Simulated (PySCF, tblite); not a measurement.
**C₇H₁₂BN: geometry, infrared bands and NMR shifts**

What infrared bands and NMR shifts should C₇H₁₂BN (`CB(C)C(C#N)=C(C)C`) show?

Computed with tblite 0.8.0 and PySCF 2.14.0, with density-fitted response routines of our own, on a single molecule in the gas phase. Atoms count from 0, in the outputs and in this text.

## 1. The starting structure

21 atoms, charge 0, multiplicity 1; geometry from: force field or distance geometry start.

Bonds of the start (Å): C0–B1 1.59, B1–C2 1.58, B1–C3 1.56, C3–C4 1.43, C4–N5 1.18, C3–C6 1.33, C6–C7 1.50, C6–C8 1.50, C0–H9 1.14, C0–H10 1.08, C0–H11 1.13, C2–H12 1.14, C2–H13 1.12, C2–H14 1.09, C7–H15 1.14, C7–H16 1.10, C7–H17 1.09, C8–H18 1.09, C8–H19 1.12, C8–H20 1.13.

## 2. Geometry optimisation with GFN2-xTB

The job: settings as JSON, then the geometry in Å.

```
{"job": {"kind": "relax", "xc": "GFN2-xTB", "basis": "xTB"}, "charge": 0, "multiplicity": 1}
C     -0.937300     0.354600     2.066500
B     -0.416200     1.000700     0.708100
C     -1.027200     2.412300     0.328000
C     -0.141300     0.024300    -0.472900
C     -1.011800     0.112100    -1.608700
N     -1.737000     0.184300    -2.542900
C      0.837100    -0.877800    -0.455200
C      0.943400    -1.730800    -1.682800
C      1.778600    -1.047700     0.694500
H     -1.630300     1.104300     2.575300
H     -0.166100     0.143600     2.799000
H     -1.530500    -0.570200     1.819500
H     -2.130000     2.404400     0.626600
H     -0.505900     3.245400     0.864100
H     -1.009300     2.512600    -0.758800
H      0.299100    -2.634400    -1.443900
H      1.954700    -2.140900    -1.820400
H      0.621200    -1.228600    -2.592400
H      2.798900    -1.298000     0.410200
H      1.697500    -0.110500     1.306400
H      1.303300    -1.842700     1.334100
```

Started as:

```
$ OMP_NUM_THREADS=1 python probes_run.py task.json out
```

One launch serves the whole session: the jobs run in the order shown.

The program printed:

```text
step      E/eV     max force
  0    -684.77295    4.116
  1    -684.76317   11.814
  2    -685.20205    1.247
  3    -685.29393    0.989
  4    -685.36400    0.491
  5    -685.39451    0.401
  6    -685.41745    0.339
  7    -685.44744    0.381
  8    -685.47484    0.401
  9    -685.49807    0.366
 10    -685.51619    0.271
 11    -685.53249    0.271
 12    -685.54661    0.357
 13    -685.55640    0.285
 14    -685.56261    0.159
 15    -685.56807    0.154
 16    -685.57374    0.188
 17    -685.57863    0.183
 18    -685.58201    0.125
 19    -685.58425    0.098
 20    -685.58590    0.111
 21    -685.58717    0.113
 22    -685.58820    0.069
 23    -685.58921    0.081
 24    -685.59037    0.082
 25    -685.59149    0.095
 26    -685.59226    0.067
 27    -685.59271    0.064
 28    -685.59311    0.065
 29    -685.59367    0.071
 30    -685.59455    0.094
 31    -685.59586    0.092
 32    -685.59742    0.108
 33    -685.59886    0.090
 34    -685.59987    0.060
 35    -685.60058    0.053
 36    -685.60118    0.059
 37    -685.60159    0.047
 38    -685.60180    0.033
 39    -685.60194    0.033
 40    -685.60211    0.033
 41    -685.60235    0.043
 42    -685.60264    0.042
 43    -685.60293    0.045
 44    -685.60323    0.049
 45    -685.60368    0.051
 46    -685.60454    0.081
 47    -685.60609    0.104
 48    -685.60795    0.143
 49    -685.60977    0.134
 50    -685.61188    0.117
 51    -685.61344    0.178
 52    -685.61562    0.141
 53    -685.61779    0.137
 54    -685.61900    0.102
 55    -685.62034    0.098
 56    -685.62194    0.103
 57    -685.62282    0.177
 58    -685.62482    0.074
 59    -685.62614    0.069
 60    -685.62779    0.169
 61    -685.62948    0.099
 62    -685.63086    0.092
 63    -685.63249    0.117
 64    -685.63355    0.117
 65    -685.63461    0.087
 66    -685.63635    0.201
 67    -685.63791    0.102
 68    -685.63879    0.060
 69    -685.63969    0.108
 70    -685.64043    0.055
 71    -685.64155    0.045
 72    -685.64207    0.065
 73    -685.64263    0.056
 74    -685.64308    0.063
 75    -685.64370    0.047
 76    -685.64429    0.047
 77    -685.64475    0.050
 78    -685.64509    0.046
 79    -685.64540    0.045
 80    -685.64572    0.037
 81    -685.64600    0.036
 82    -685.64622    0.041
 83    -685.64648    0.046
 84    -685.64677    0.046
 85    -685.64707    0.043
 86    -685.64735    0.031
 87    -685.64760    0.036
 88    -685.64788    0.043
 89    -685.64823    0.038
 90    -685.64865    0.045
 91    -685.64902    0.041
 92    -685.64933    0.045
 93    -685.64965    0.049
 94    -685.64997    0.050
 95    -685.65030    0.041
 96    -685.65065    0.040
 97    -685.65104    0.047
 98    -685.65154    0.055
 99    -685.65213    0.060
100    -685.65268    0.065
101    -685.65302    0.049
102    -685.65327    0.043
103    -685.65351    0.043
104    -685.65378    0.100
105    -685.65402    0.135
106    -685.65434    0.087
107    -685.65508    0.050
108    -685.65555    0.084
109    -685.65650    0.114
110    -685.65696    0.103
111    -685.65750    0.055
112    -685.65789    0.039
113    -685.65827    0.034
114    -685.65865    0.055
115    -685.65906    0.046
116    -685.65937    0.032
117    -685.65957    0.035
118    -685.65974    0.033
119    -685.65992    0.029
120    -685.66012    0.021
121    -685.66028    0.028
122    -685.66041    0.028
123    -685.66053    0.025
124    -685.66067    0.029
125    -685.66084    0.026
126    -685.66104    0.024
127    -685.66116    0.023
128    -685.66126    0.018
129    -685.66133    0.017
130    -685.66139    0.015
131    -685.66147    0.017
132    -685.66155    0.022
133    -685.66164    0.023
134    -685.66172    0.024
135    -685.66183    0.026
136    -685.66201    0.033
137    -685.66225    0.031
138    -685.66250    0.036
139    -685.66270    0.038
140    -685.66283    0.028
141    -685.66298    0.027
142    -685.66323    0.035
143    -685.66340    0.037
144    -685.66354    0.030
145    -685.66367    0.028
146    -685.66385    0.038
147    -685.66405    0.045
148    -685.66422    0.033
149    -685.66433    0.024
150    -685.66442    0.023
151    -685.66452    0.027
152    -685.66464    0.030
153    -685.66473    0.018
154    -685.66480    0.035
155    -685.66486    0.027
156    -685.66494    0.022
157    -685.66500    0.018
158    -685.66508    0.019
159    -685.66514    0.018
160    -685.66521    0.018
161    -685.66529    0.020
162    -685.66537    0.021
163    -685.66544    0.019
164    -685.66550    0.030
165    -685.66558    0.022
166    -685.66568    0.016
167    -685.66572    0.014
168    -685.66578    0.016
169    -685.66581    0.012
170    -685.66586    0.012
171    -685.66590    0.015
172    -685.66592    0.017
173    -685.66595    0.009
```

The steps of the relaxation: (not every step is listed) (the energy doesn't fall at every step)

```
step  energy from step 0 (eV)  largest force (eV/Å)
   0                   0.0000                4.1158
   1                   0.0098               11.8136
   2                  -0.4291                1.2468
   3                  -0.5210                0.9894
   4                  -0.5910                0.4913
   5                  -0.6216                0.4014
   6                  -0.6445                0.3395
   7                  -0.6745                0.3811
   8                  -0.7019                0.4010
  24                  -0.8174                0.0819
  40                  -0.8292                0.0331
  56                  -0.8490                0.1026
  72                  -0.8691                0.0649
  88                  -0.8749                0.0431
 104                  -0.8808                0.0996
 120                  -0.8872                0.0214
 136                  -0.8891                0.0328
 152                  -0.8917                0.0301
 168                  -0.8928                0.0159
 169                  -0.8929                0.0120
 170                  -0.8929                0.0122
 171                  -0.8929                0.0149
 172                  -0.8930                0.0166
 173                  -0.8930                0.0087
```

Distances of close pairs at the start and the end, largest changes first:

```
  bond  before (Å)  after (Å)  change (Å)
C2–H12       1.143      1.091      -0.052
 C0–H9       1.141      1.090      -0.050
C7–H15       1.135      1.090      -0.045
C0–H11       1.126      1.087      -0.039
C8–H19       1.122      1.085      -0.037
 C4–N5       1.185      1.149      -0.036
C8–H20       1.126      1.091      -0.035
C2–H13       1.119      1.087      -0.032
```

The final coordinates are the input of the step that follows.

## 3. Infrared spectrum with GFN2-xTB

The job: settings as JSON, then the geometry in Å.

```
{"job": {"kind": "ir", "xc": "GFN2-xTB", "basis": "xTB"}, "charge": 0, "multiplicity": 1}
C     -0.956222     0.430958     2.163412
B     -0.692213     0.948439     0.697325
C     -0.905693     2.468618     0.341627
C     -0.314048    -0.032385    -0.468393
C     -1.136056     0.122141    -1.607682
N     -1.834022     0.278498    -2.506963
C      0.669658    -0.954544    -0.500087
C      0.921603    -1.834854    -1.684255
C      1.630490    -1.142293     0.629813
H     -1.984578     0.659719     2.444509
H     -0.334508     0.960886     2.884672
H     -0.808383    -0.635781     2.310121
H     -1.750806     2.562766    -0.341474
H     -1.104149     3.104874     1.200811
H     -0.055158     2.885426    -0.196927
H      0.962594    -2.877843    -1.370223
H      1.885956    -1.590641    -2.131954
H      0.149299    -1.721668    -2.440873
H      2.654110    -1.098971     0.258243
H      1.503521    -0.387662     1.399047
H      1.489683    -2.128740     1.073481
```

The program printed:

```text
mode    cm-1     km/mol
  1      21.1      1.30
  2      67.3      2.08
  3      83.1      1.24
  4      95.8      1.58
  5     109.9      2.38
  6     117.1      0.34
  7     141.9      4.71
  8     156.8      3.29
  9     185.0      1.61
 10     261.2      0.39
 11     314.5      0.62
 12     364.1      0.14
 13     377.8      0.82
 14     427.6      6.62
 15     434.8      5.11
 16     525.4      2.53
 17     591.4      4.49
 18     608.8      1.80
 19     717.1      3.51
 20     818.5     18.70
 21     863.0     37.86
 22     865.0     92.79
 23     929.0      7.26
 24     958.0      0.15
 25     967.2      0.49
 26    1035.7     44.66
 27    1063.4     13.92
 28    1122.7     68.84
 29    1151.8     75.02
 30    1190.4    145.43
 31    1258.1     89.81
 32    1381.6     40.68
 33    1387.5     18.83
 34    1396.1     20.17
 35    1405.1     12.30
 36    1465.0      1.26
 37    1470.0      4.03
 38    1475.3     22.61
 39    1478.1     14.00
 40    1478.4      8.51
 41    1486.9      3.78
 42    1492.1      3.18
 43    1494.4      1.53
 44    1640.7    172.48
 45    2352.0    259.67
 46    2989.7      3.50
 47    2992.4     34.12
 48    2994.8      1.74
 49    2997.6     38.99
 50    3008.3      6.92
 51    3012.7      9.37
 52    3014.4     61.72
 53    3017.4     25.41
 54    3036.9     39.12
 55    3042.9     37.15
 56    3053.0     13.83
 57    3073.6     15.32
```

Which atoms move in the most intense modes:

```
cm⁻¹  km/mol                                 atoms
 865    92.8  H10 22 %, B1 19 %, H14 14 %, C0 11 %
1123    68.8                      B1 29 %, C3 19 %
1152    75.0                      B1 41 %, C3 15 %
1190   145.4                      B1 42 %, C3 29 %
1258    89.8                               C6 58 %
1641   172.5                      C6 53 %, C3 40 %
2352   259.7                      C4 60 %, N5 39 %
3014    61.7          H18 44 %, H15 19 %, H20 13 %
```

## 4. Shielding tensors: PBE0/pcSseg-1

The job, as its differences from that of step 3:

```diff
@@ -1,2 +1,2 @@
-{"job": {"kind": "ir", "xc": "GFN2-xTB", "basis": "xTB"}, "charge": 0, "multiplicity": 1}
+{"job": {"kind": "nmr", "xc": "PBE0", "basis": "pcSseg-1"}, "charge": 0, "multiplicity": 1}
 C     -0.956222     0.430958     2.163412
```

Method: GIAO PBE0/pcSseg-1 NMR shielding, non-relativistic, gas phase.

The program printed:

```text
coarse grid: 17192 points
cycle   1  E = -352.9350914632  dE =  9.666e-01  |g| = 6.051e-01  |ddm| = 4.102e+00
cycle   2  E = -352.8299179846  dE =  1.052e-01  |g| = 9.266e-01  |ddm| = 1.383e+00
cycle   3  E = -353.0142541157  dE = -1.843e-01  |g| = 2.691e-01  |ddm| = 9.353e-01
cycle   4  E = -353.0307024131  dE = -1.645e-02  |g| = 3.919e-02  |ddm| = 2.427e-01
cycle   5  E = -353.0309444442  dE = -2.420e-04  |g| = 2.170e-02  |ddm| = 5.161e-02
cycle   6  E = -353.0310596153  dE = -1.152e-04  |g| = 4.355e-03  |ddm| = 2.150e-02
cycle   7  E = -353.0310645590  dE = -4.944e-06  |g| = 1.042e-03  |ddm| = 5.589e-03
final grid: 165120 points
cycle   8  E = -353.0809267711  dE = -4.981e-05  |g| = 9.203e-03  |ddm| = 3.709e-02
cycle   9  E = -353.0809227198  dE =  4.051e-06  |g| = 1.008e-02  |ddm| = 1.652e-02
cycle  10  E = -353.0809479435  dE = -2.522e-05  |g| = 1.559e-03  |ddm| = 8.921e-03
cycle  11  E = -353.0809485743  dE = -6.309e-07  |g| = 2.305e-04  |ddm| = 1.660e-03
cycle  12  E = -353.0809485857  dE = -1.141e-08  |g| = 9.891e-05  |ddm| = 2.890e-04
cycle  13  E = -353.0809485877  dE = -1.976e-09  |g| = 4.539e-05  |ddm| = 1.284e-04
cycle  14  E = -353.0809485881  dE = -4.037e-10  |g| = 1.533e-05  |ddm| = 4.307e-05
converged SCF energy = -353.0809485881

GIAO shielding tensors (ppm)
atom      isotropic    diamagn.    paramagn.     s11        s22        s33       span
  0 C      169.141     253.639     -84.498    148.801    175.477    183.146     34.346
  1 B       16.609     188.531    -171.922    -55.528    -12.311    117.665    173.193
  2 C      171.622     253.113     -81.491    149.065    179.836    185.965     36.899
  3 C       62.761     259.780    -197.019    -33.218     84.424    137.075    170.294
  4 C       62.937     262.279    -199.342    -58.646    -44.404    291.862    350.509
  5 N      -53.040     343.402    -396.442   -200.022   -167.472    208.375    408.397
  6 C       13.054     260.562    -247.508   -107.359    -16.693    163.213    270.572
  7 C      158.393     246.856     -88.464    141.859    148.511    184.808     42.949
  8 C      160.110     250.810     -90.700    144.772    152.738    182.819     38.046
  9 H       30.562      29.746       0.816     26.887     28.746     36.054      9.167
 10 H       30.476      30.323       0.153     26.987     29.206     35.235      8.248
 11 H       30.545      33.345      -2.799     26.501     30.491     34.645      8.144
 12 H       30.271      30.348      -0.077     25.532     29.704     35.576     10.044
 13 H       30.612      29.851       0.761     26.868     29.727     35.240      8.372
 14 H       30.705      31.517      -0.813     26.834     29.861     35.419      8.585
 15 H       29.811      28.399       1.412     26.173     28.238     35.021      8.848
 16 H       29.737      28.467       1.270     26.538     27.465     35.207      8.669
 17 H       28.548      30.439      -1.892     23.801     29.185     32.658      8.858
 18 H       29.901      30.377      -0.477     26.225     28.501     34.976      8.751
 19 H       29.769      33.743      -3.974     24.661     30.371     34.274      9.613
 20 H       29.673      30.425      -0.752     26.508     27.641     34.869      8.360
```

Run time: 64 s. Hardware: 1 thread of AMD EPYC 7R43, shared host; peak memory 0.96 GiB.

Shifts follow as δ = σ(reference) − σ, with reference shieldings (ppm) from runs at the same level and on the same kind of geometry: 1H TMS 31.72, 13C TMS 186.9, 15N NH3 267.7, 11B BF3·OEt2 100.1. The references are single molecules in the gas phase, so shifts against H2O, NH3, PH3, H3PO4 or CFCl3 are not on the usual liquid scales and can be off by tens of ppm. Atoms listed in one row are averaged.

```
                      atoms                              environment  σ (ppm)  δ (ppm)  δ scaled to CDCl3
                         C6          fully substituted alkene carbon     13.1    173.9              167.8
                         C3          fully substituted alkene carbon     62.8    124.2              119.3
                         C4                           nitrile carbon     62.9    124.0              119.1
                         C7                    allylic methyl carbon    158.4     28.5               25.9
                         C8                    allylic methyl carbon    160.1     26.8               24.3
                     C0, C2                methyl carbon bonded to B    170.4     16.5               14.2
              H15, H16, H17     hydrogen on an allylic methyl carbon    29.37     2.35               2.32
              H18, H19, H20     hydrogen on an allylic methyl carbon    29.78     1.94               1.93
H9, H10, H11, H12, H13, H14  hydrogen on a methyl carbon bonded to B    30.53     1.19               1.23
                         B1                      boron bonded to 3 C     16.6     83.5                  –
                         N5                         nitrile nitrogen    -53.0    320.8                  –
```

The scaled column applies a straight-line fit of computed shieldings to shifts measured in CDCl3 (root-mean-square error 0.16 ppm for H, 1.9 ppm for C).

The run also stored atomic charges by several schemes (e):

```
 atoms  Mulliken    IAO  Hirshfeld  ESP fit
C0, C2     -0.51  -0.58      -0.19    -0.79
    B1      0.57   0.34       0.21     0.91
    C3     -0.25  -0.21      -0.07    -0.84
    C4      0.05   0.14       0.08     0.59
    N5     -0.26  -0.27      -0.24    -0.54
    C6     -0.40   0.11       0.06     0.59
    C7     -0.14  -0.43      -0.11    -0.61
    C8     -0.18  -0.43      -0.11    -0.61
```

Mayer bond orders: C0–B1 1.08, B1–C2 1.05, B1–C3 0.84, C3–C4 1.07, C4–N5 2.98, C3–C6 1.74, C6–C7 1.10, C6–C8 1.10.

## 5. Summary of results

| quantity | value |
| --- | --- |
| strongest single infrared mode (GFN2-xTB) | 2352 cm⁻¹, 260 km/mol |
| zero-point energy (GFN2-xTB) | 107.9 kcal/mol |
| 13C shifts against TMS (PBE0/pcSseg-1, means over atoms taken as alike) | 173.9, 124.2, 124.0, 28.5, 26.8, 16.5 ppm |
| 1H shifts against TMS (PBE0/pcSseg-1, means over atoms taken as alike) | 2.35, 1.94, 1.19 ppm |
| 11B shifts against BF3·OEt2 (PBE0/pcSseg-1) | 83.5 ppm |
| 15N shifts against NH3 (PBE0/pcSseg-1) | 320.8 ppm |

What this shows: Over 173 steps the energy fell by 0.893 eV; of the close pairs, C2–H12 changed most, 1.143 to 1.091 Å. No mode is imaginary among the 57: a minimum at this level. The strongest single mode, at 2352 cm⁻¹, moves mainly C4 and N5. Unscaled tight-binding wavenumbers are off by several per cent, some by more. Its intensities can rank the bands wrongly. At PBE0/pcSseg-1: The widest tensor belongs to N5: span 408 ppm, with a paramagnetic part of -396 ppm.
